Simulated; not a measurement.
**C62N defect cell: levels of theory**

Aim: for C62N defect cell, compare levels of theory; the runs are relaxing the atoms and single point.

Computed with an electronic-structure code (DFT PBE, scalar-relativistic, plane waves, PAW, and further levels as typed in the inputs, unless a step's input says otherwise).

## (1) The system as given

It takes space group R3m (No. 160, trigonal). Conventional cell: a = 10.102 Å, b = 10.102 Å, c = 12.372 Å, α = 90.00°, β = 90.00°, γ = 120.00°. N (site symmetry 3m) has 3 C at 1.55 Å as nearest neighbours. Around C (site symmetry m) lie 3 C at 1.55 Å and 1 N at 1.55 Å. C (site symmetry m) is surrounded by 4 C at 1.55 Å. Around C (site symmetry 1) lie 4 C at 1.55 Å. Only part of the 19 independent sites is listed.

The input asks for a charge of -1 e on the cell.

As a file:

```cif
data_structure
_symmetry_space_group_name_H-M 'P 1'
_symmetry_Int_Tables_number 1
_cell_length_a 7.1431
_cell_length_b 7.1431
_cell_length_c 7.1431
_cell_angle_alpha 90.000
_cell_angle_beta 90.000
_cell_angle_gamma 90.000
_cell_volume 364.47
loop_
_atom_site_label
_atom_site_type_symbol
_atom_site_fract_x
_atom_site_fract_y
_atom_site_fract_z
_atom_site_occupancy
N1 N 0.12500 0.12500 0.12500 1
C1 C 0.00000 0.25000 0.25000 1
C2 C 0.12500 0.37500 0.37500 1
C3 C 0.25000 0.00000 0.25000 1
C4 C 0.37500 0.12500 0.37500 1
C5 C 0.25000 0.25000 0.00000 1
C6 C 0.37500 0.37500 0.12500 1
C7 C 0.00000 0.00000 0.50000 1
C8 C 0.12500 0.12500 0.62500 1
C9 C 0.00000 0.25000 0.75000 1
C10 C 0.12500 0.37500 0.87500 1
C11 C 0.25000 0.00000 0.75000 1
C12 C 0.37500 0.12500 0.87500 1
C13 C 0.25000 0.25000 0.50000 1
C14 C 0.37500 0.37500 0.62500 1
C15 C 0.00000 0.50000 0.00000 1
C16 C 0.12500 0.62500 0.12500 1
C17 C 0.00000 0.75000 0.25000 1
C18 C 0.12500 0.87500 0.37500 1
C19 C 0.25000 0.50000 0.25000 1
C20 C 0.37500 0.62500 0.37500 1
C21 C 0.25000 0.75000 0.00000 1
C22 C 0.37500 0.87500 0.12500 1
C23 C 0.00000 0.50000 0.50000 1
C24 C 0.12500 0.62500 0.62500 1
C25 C 0.00000 0.75000 0.75000 1
C26 C 0.12500 0.87500 0.87500 1
C27 C 0.25000 0.50000 0.75000 1
C28 C 0.37500 0.62500 0.87500 1
C29 C 0.25000 0.75000 0.50000 1
C30 C 0.37500 0.87500 0.62500 1
C31 C 0.50000 0.00000 0.00000 1
C32 C 0.62500 0.12500 0.12500 1
C33 C 0.50000 0.25000 0.25000 1
C34 C 0.62500 0.37500 0.37500 1
C35 C 0.75000 0.00000 0.25000 1
C36 C 0.87500 0.12500 0.37500 1
C37 C 0.75000 0.25000 0.00000 1
C38 C 0.87500 0.37500 0.12500 1
C39 C 0.50000 0.00000 0.50000 1
C40 C 0.62500 0.12500 0.62500 1
C41 C 0.50000 0.25000 0.75000 1
C42 C 0.62500 0.37500 0.87500 1
C43 C 0.75000 0.00000 0.75000 1
C44 C 0.87500 0.12500 0.87500 1
C45 C 0.75000 0.25000 0.50000 1
C46 C 0.87500 0.37500 0.62500 1
C47 C 0.50000 0.50000 0.00000 1
C48 C 0.62500 0.62500 0.12500 1
C49 C 0.50000 0.75000 0.25000 1
C50 C 0.62500 0.87500 0.37500 1
C51 C 0.75000 0.50000 0.25000 1
C52 C 0.87500 0.62500 0.37500 1
C53 C 0.75000 0.75000 0.00000 1
C54 C 0.87500 0.87500 0.12500 1
C55 C 0.50000 0.50000 0.50000 1
C56 C 0.62500 0.62500 0.62500 1
C57 C 0.50000 0.75000 0.75000 1
C58 C 0.62500 0.87500 0.87500 1
C59 C 0.75000 0.50000 0.75000 1
C60 C 0.87500 0.62500 0.87500 1
C61 C 0.75000 0.75000 0.50000 1
C62 C 0.87500 0.87500 0.62500 1
```

## (2) Relaxing the atoms: C62N defect cell, total moment held at 2 μB, charge -1

input.yaml reads:

```yaml
crystal:
  lattice:
    - [7.1431, 0.0, 0.0]
    - [0.0, 7.1431, 0.0]
    - [0.0, 0.0, 7.1431]
  atoms:
    - { symbol: "N", position: [0.125, 0.125, 0.125] }
    - { symbol: C, position: [0.0, 0.25, 0.25] }
    - { symbol: C, position: [0.125, 0.375, 0.375] }
    - { symbol: C, position: [0.25, 0.0, 0.25] }
    - { symbol: C, position: [0.375, 0.125, 0.375] }
    - { symbol: C, position: [0.25, 0.25, 0.0] }
    - { symbol: C, position: [0.375, 0.375, 0.125] }
    - { symbol: C, position: [0.0, 0.0, 0.5] }
    - { symbol: C, position: [0.125, 0.125, 0.625] }
    - { symbol: C, position: [0.0, 0.25, 0.75] }
    - { symbol: C, position: [0.125, 0.375, 0.875] }
    - { symbol: C, position: [0.25, 0.0, 0.75] }
    - { symbol: C, position: [0.375, 0.125, 0.875] }
    - { symbol: C, position: [0.25, 0.25, 0.5] }
    - { symbol: C, position: [0.375, 0.375, 0.625] }
    - { symbol: C, position: [0.0, 0.5, 0.0] }
    - { symbol: C, position: [0.125, 0.625, 0.125] }
    - { symbol: C, position: [0.0, 0.75, 0.25] }
    - { symbol: C, position: [0.125, 0.875, 0.375] }
    - { symbol: C, position: [0.25, 0.5, 0.25] }
    - { symbol: C, position: [0.375, 0.625, 0.375] }
    - { symbol: C, position: [0.25, 0.75, 0.0] }
    - { symbol: C, position: [0.375, 0.875, 0.125] }
    - { symbol: C, position: [0.0, 0.5, 0.5] }
    - { symbol: C, position: [0.125, 0.625, 0.625] }
    - { symbol: C, position: [0.0, 0.75, 0.75] }
    - { symbol: C, position: [0.125, 0.875, 0.875], spin: 0.66 }
    - { symbol: C, position: [0.25, 0.5, 0.75] }
    - { symbol: C, position: [0.375, 0.625, 0.875] }
    - { symbol: C, position: [0.25, 0.75, 0.5] }
    - { symbol: C, position: [0.375, 0.875, 0.625] }
    - { symbol: C, position: [0.5, 0.0, 0.0] }
    - { symbol: C, position: [0.625, 0.125, 0.125] }
    - { symbol: C, position: [0.5, 0.25, 0.25] }
    - { symbol: C, position: [0.625, 0.375, 0.375] }
    - { symbol: C, position: [0.75, 0.0, 0.25] }
    - { symbol: C, position: [0.875, 0.125, 0.375] }
    - { symbol: C, position: [0.75, 0.25, 0.0] }
    - { symbol: C, position: [0.875, 0.375, 0.125] }
    - { symbol: C, position: [0.5, 0.0, 0.5] }
    - { symbol: C, position: [0.625, 0.125, 0.625] }
    - { symbol: C, position: [0.5, 0.25, 0.75] }
    - { symbol: C, position: [0.625, 0.375, 0.875] }
    - { symbol: C, position: [0.75, 0.0, 0.75] }
    - { symbol: C, position: [0.875, 0.125, 0.875], spin: 0.66 }
    - { symbol: C, position: [0.75, 0.25, 0.5] }
    - { symbol: C, position: [0.875, 0.375, 0.625] }
    - { symbol: C, position: [0.5, 0.5, 0.0] }
    - { symbol: C, position: [0.625, 0.625, 0.125] }
    - { symbol: C, position: [0.5, 0.75, 0.25] }
    - { symbol: C, position: [0.625, 0.875, 0.375] }
    - { symbol: C, position: [0.75, 0.5, 0.25] }
    - { symbol: C, position: [0.875, 0.625, 0.375] }
    - { symbol: C, position: [0.75, 0.75, 0.0] }
    - { symbol: C, position: [0.875, 0.875, 0.125], spin: 0.66 }
    - { symbol: C, position: [0.5, 0.5, 0.5] }
    - { symbol: C, position: [0.625, 0.625, 0.625] }
    - { symbol: C, position: [0.5, 0.75, 0.75] }
    - { symbol: C, position: [0.625, 0.875, 0.875] }
    - { symbol: C, position: [0.75, 0.5, 0.75] }
    - { symbol: C, position: [0.875, 0.625, 0.875] }
    - { symbol: C, position: [0.75, 0.75, 0.5] }
    - { symbol: C, position: [0.875, 0.875, 0.625] }
magnetization:
  spin_polarized: true
  initial_magnetization: 2.0
  spin_locking: { lock_magnetization: hard }
total_charge: -1
scf:
  occupations: { method: fixed }
output:
  forces: true
  stress: false
  eigenvalues: true
  populations: true
  efg: { quadrupole_moments_barn: { "N": 0.02044 } }
  write_density: true
  write_potential: true
  elf: true
  volumetric_format: npy
kpoints:
  mp_grid: { grid: [1, 1, 1] }
relax:
  f_tol: 0.02
  max_steps: 30
```

Command:

```console
$ dft run input.yaml --threads 2 --pin off --max-ram 8192MiB --backend cpu --events-out ev --progress --plain --runs-dir out
```

Output:

```text
Engine: dft, x86_64-unknown-linux-gnu
Pseudopotentials: kind: paw
Pseudopotential: N, paw, valence charge 5, recommended cutoff 420 eV (normal), N.paw
Pseudopotential: C, paw, valence charge 4, recommended cutoff 420 eV (normal), C.paw
Functional definition: PBE
  parameter kappa = 0.804
  parameter beta = 0.06672455060314922
  exchange = pbe_x(kappa = kappa, mu = beta*pi^2/3)
  correlation = pbe_c(beta = beta)
Crystal: 63 atoms, lattice volume = 364.469 Å³
Basis set: ecut = 420 eV, 7123 PW (Γ), exchange–correlation on 96×96×96 points (8 copies of the dense FFT grid, shifted against one another)
Bands: 191, of which v1, the nominal top of the filled ones, is band 127 counted from 1 (126 counted from 0)
Symmetry: 6 space group operations
Space group: R3m (ITA 160), of the structure as read, at distance tolerance 7.1e-5 Å
Magnetic group: BNS 160.65 (UNI 1295), of the structure as read, at distance tolerance 7.1e-5 Å
k-points: 1
Non-local potential: N, projectors of the file, l = 0: 2, l = 1: 2, l = 2: 1
Non-local potential: C, projectors of the file, l = 0: 2, l = 1: 2, l = 2: 1
PAW form: soft (Blöchl's): semilocal exchange-correlation on the pseudo side does not see the compensation charge
PAW one-centre angular grid: N, 110 points (default); XC on 64 Gauss nodes
PAW one-centre angular grid: C, 110 points (default); XC on 64 Gauss nodes
Initial density: superposition of atomic densities (chi_scale 0.1, normalization cell, long waves kept (reshape's long-wave potential 0.21 eV rms))
Starting moments: Σ|m| = 2 μB on 63 of 63 sites
Initial wavefunctions: pseudopotential atomic-orbital guess
Functional: x = pbe(κ = 0.804, μ = 0.2195149727645171), c = pbe(β = 0.06672455060314922)
SCF iter   1: F=—  HF=-15923.808759 eV  |F-HF|=—  |Δ(HF+E_count)|=         —  Δρ=7.14e-2 (↑7.14e-2 ↓7.03e-2)  dr2=5.25e1  dr2_m=3.39e-1  M=2.000 μB ∫|m|=2.119 μB  β_m=0.30  ethr=3.10e-3  ⟨swp⟩=5.0  Hψ=1396  notcnv=0  defer=114
preconditioner: auto → Resta (q_TF=auto, 2.569 Å⁻¹)  ε∞=4.3  [insulator: Δε(μ)=0.863 eV  Ē_g=17.130 eV  n_scr=92 (ndim 8)  ℏωp=31.0 eV  f_vac=0.000  ε∞_Penn≈4.3]
spin=Collinear: Resta preconditioning applied to the charge; magnetization (m = ρ↑ − ρ↓) channel mixes plain (no charge-response kernel on spin).
SCF iter   2: F=—  HF=-15916.142005 eV  |F-HF|=—  |Δ(HF+E_count)|=    7.67e0  Δρ=5.19e-2 (↑5.19e-2 ↓5.13e-2)  dr2=2.81e1  dr2_m=1.83e-1  M=2.000 μB ∫|m|=2.131 μB  β_m=0.65  ethr=3.10e-3  ⟨swp⟩=3.0  Hψ=707  notcnv=0  defer=115
SCF iter   3: F=—  HF=-15907.403306 eV  |F-HF|=—  |Δ(HF+E_count)|=    8.74e0  Δρ=4.28e-3 (↑4.28e-3 ↓4.24e-3)  dr2=1.35e-1  dr2_m=3.66e-4  M=2.000 μB ∫|m|=2.185 μB  β_m=0.76  ethr=3.10e-3  ⟨swp⟩=3.0  Hψ=549  notcnv=0  defer=120
SCF iter   4: F=—  HF=-15907.544092 eV  |F-HF|=—  |Δ(HF+E_count)|=   1.41e-1  Δρ=1.71e-3 (↑1.71e-3 ↓1.69e-3)  dr2=2.41e-2  dr2_m=6.66e-5  M=2.000 μB ∫|m|=2.190 μB  β_m=0.80  ethr=5.32e-5  ⟨swp⟩=2.0  Hψ=697  notcnv=0  defer=123
SCF iter   5: F=—  HF=-15907.559459 eV  |F-HF|=—  |Δ(HF+E_count)|=   1.54e-2  Δρ=5.09e-4 (↑5.09e-4 ↓5.05e-4)  dr2=2.65e-3  dr2_m=3.46e-6  M=2.000 μB ∫|m|=2.191 μB  β_m=0.74  ethr=9.51e-6  ⟨swp⟩=3.0  Hψ=533  notcnv=0  defer=123
SCF iter   6: F=—  HF=-15907.560084 eV  |F-HF|=—  |Δ(HF+E_count)|=   6.25e-4  Δρ=8.53e-5 (↑8.49e-5 ↓8.53e-5)  dr2=6.54e-5  dr2_m=4.87e-7  M=2.000 μB ∫|m|=2.192 μB  β_m=0.79  ethr=1.04e-6  ⟨swp⟩=2.5  Hψ=582  notcnv=0  defer=123
iter 7 did not close the SCF: its close was put off until two iterations running show no level that it waits for move by more than its bar (scf_convergence_deferred on its scf_iter line)
SCF iter   7: F=-15907.560189 eV  HF=-15907.560183 eV  |F-HF|=5.92e-6  |Δ(HF+E_count)|=   9.96e-5  Δρ=2.79e-5 (↑2.76e-5 ↓2.79e-5)  dr2=5.53e-6  dr2_m=7.44e-8  M=2.000 μB ∫|m|=2.192 μB  β_m=0.82  ethr=3.94e-9  ⟨swp⟩=31.0  Hψ=4393  notcnv=0
SCF iter   8: F=-15907.560191 eV  HF=-15907.560191 eV  |F-HF|=2.08e-8  |Δ(HF+E_count)|=   7.88e-6  Δρ=5.67e-6 (↑5.67e-6 ↓5.06e-6)  dr2=3.20e-7  dr2_m=3.86e-9  M=2.000 μB ∫|m|=2.192 μB  ethr=2.18e-9  ⟨swp⟩=8.0  Hψ=2381  notcnv=0
[... 266 lines left out ...]
    - { symbol: C, position: [0.7520168518101716, 0.24742717993326827, -0.001647811898861385] }
    - { symbol: C, position: [0.8774045855756697, 0.37279961547588225, 0.12357600035955296] }
    - { symbol: C, position: [0.4998869101223778, -2.412326473707141e-5, 0.4998869101223778] }
    - { symbol: C, position: [0.6235811721732638, 0.12394980915537504, 0.6235811721732638] }
    - { symbol: C, position: [0.4989207688312254, 0.2495544282792816, 0.7509710392654346] }
    - { symbol: C, position: [0.6240844404732893, 0.3754704048889626, 0.8753911625394802] }
    - { symbol: C, position: [0.7503314061184574, 0.0012519524055083996, 0.7503314061184574] }
    - { symbol: C, position: [0.8642391004397981, 0.13278769168756568, 0.8642391004397981] }
    - { symbol: C, position: [0.7509710392654346, 0.2495544282792816, 0.4989207688312254] }
    - { symbol: C, position: [0.8753911625394802, 0.3754704048889626, 0.6240844404732893] }
    - { symbol: C, position: [0.4998869101223778, 0.4998869101223778, -2.4123264737071372e-5] }
    - { symbol: C, position: [0.6235811721732638, 0.6235811721732638, 0.12394980915537504] }
    - { symbol: C, position: [0.4989207688312254, 0.7509710392654346, 0.2495544282792816] }
    - { symbol: C, position: [0.6240844404732893, 0.8753911625394802, 0.3754704048889626] }
    - { symbol: C, position: [0.7509710392654346, 0.4989207688312254, 0.2495544282792816] }
    - { symbol: C, position: [0.8753911625394802, 0.6240844404732893, 0.3754704048889626] }
    - { symbol: C, position: [0.7503314061184574, 0.7503314061184574, 0.0012519524055083996] }
    - { symbol: C, position: [0.8642391004397982, 0.8642391004397981, 0.13278769168756568] }
    - { symbol: C, position: [0.5000763743098828, 0.5000763743098828, 0.5000763743098828] }
    - { symbol: C, position: [0.6250508558841363, 0.6250508558841363, 0.6250508558841363] }
    - { symbol: C, position: [0.5000609681351145, 0.7501073317811718, 0.7501073317811718] }
    - { symbol: C, position: [0.6253609643694275, 0.8751654784075666, 0.8751654784075666] }
    - { symbol: C, position: [0.7501073317811718, 0.5000609681351145, 0.7501073317811718] }
    - { symbol: C, position: [0.8751654784075666, 0.6253609643694275, 0.8751654784075666] }
    - { symbol: C, position: [0.7501073317811718, 0.7501073317811718, 0.5000609681351145] }
    - { symbol: C, position: [0.8751654784075666, 0.8751654784075666, 0.6253609643694275] }
--- Löwdin populations: 63 sites ---
  site symbol       q [e]    m [muB]
     0      N      5.2075     0.0025
     1      C      3.8981    -0.0014
     2      C      4.0065     0.0054
     3      C      3.8981    -0.0014
     4      C      4.0065     0.0054
     5      C      3.8981    -0.0014
     6      C      4.0065     0.0054
     7      C      3.9925    -0.0035
     8      C      3.9914     0.0155
     9      C      3.9852    -0.0160
    10      C      3.9942     0.0098
    11      C      3.9852    -0.0160
    12      C      3.9942     0.0098
    13      C      4.0012    -0.0015
    14      C      3.9950     0.0032
    15      C      3.9925    -0.0035
    16      C      3.9914     0.0155
    17      C      3.9852    -0.0160
    18      C      3.9942     0.0098
    19      C      4.0012    -0.0015
    20      C      3.9950     0.0032
    21      C      3.9852    -0.0160
    22      C      3.9942     0.0098
    23      C      4.0010     0.0119
    24      C      3.9976     0.0339
    25      C      3.9840    -0.0216
    26      C      4.1334     0.5477
    27      C      3.9993    -0.0019
    28      C      3.9995     0.0368
    29      C      3.9993    -0.0019
    30      C      3.9995     0.0368
    31      C      3.9925    -0.0035
    32      C      3.9914     0.0155
    33      C      4.0012    -0.0015
    34      C      3.9950     0.0032
    35      C      3.9852    -0.0160
    36      C      3.9942     0.0098
    37      C      3.9852    -0.0160
    38      C      3.9942     0.0098
    39      C      4.0010     0.0119
    40      C      3.9976     0.0339
    41      C      3.9993    -0.0019
    42      C      3.9995     0.0368
    43      C      3.9840    -0.0216
    44      C      4.1334     0.5477
    45      C      3.9993    -0.0019
    46      C      3.9995     0.0368
    47      C      4.0010     0.0119
    48      C      3.9976     0.0339
    49      C      3.9993    -0.0019
    50      C      3.9995     0.0368
    51      C      3.9993    -0.0019
    52      C      3.9995     0.0368
    53      C      3.9840    -0.0216
    54      C      4.1334     0.5477
    55      C      3.9999     0.0013
    56      C      3.9959     0.0020
    57      C      3.9999    -0.0036
    58      C      3.9908     0.0135
    59      C      3.9999    -0.0036
    60      C      3.9908     0.0135
    61      C      3.9999    -0.0036
    62      C      3.9908     0.0135
  spilling = 0.003753 (of n_electrons = 254.000000)
```

Wall time 75 s (2 threads of Intel Xeon at 2.30GHz, shared host); peak memory 0.77 GiB.

Relaxation path:

| step | energy from step 1 (eV/cell) | largest force component (eV/Å) |
| --- | --- | --- |
| 1 | 0.0000 | 1.8681 |
| 2 | -0.7567 | 0.9055 |
| 3 | -0.9808 | 0.1990 |
| 4 | -0.9905 | 0.0325 |
| 5 | -0.9909 | 0.0044 |

Step 1 is the start.

(Part 1 of 2 ends here.)
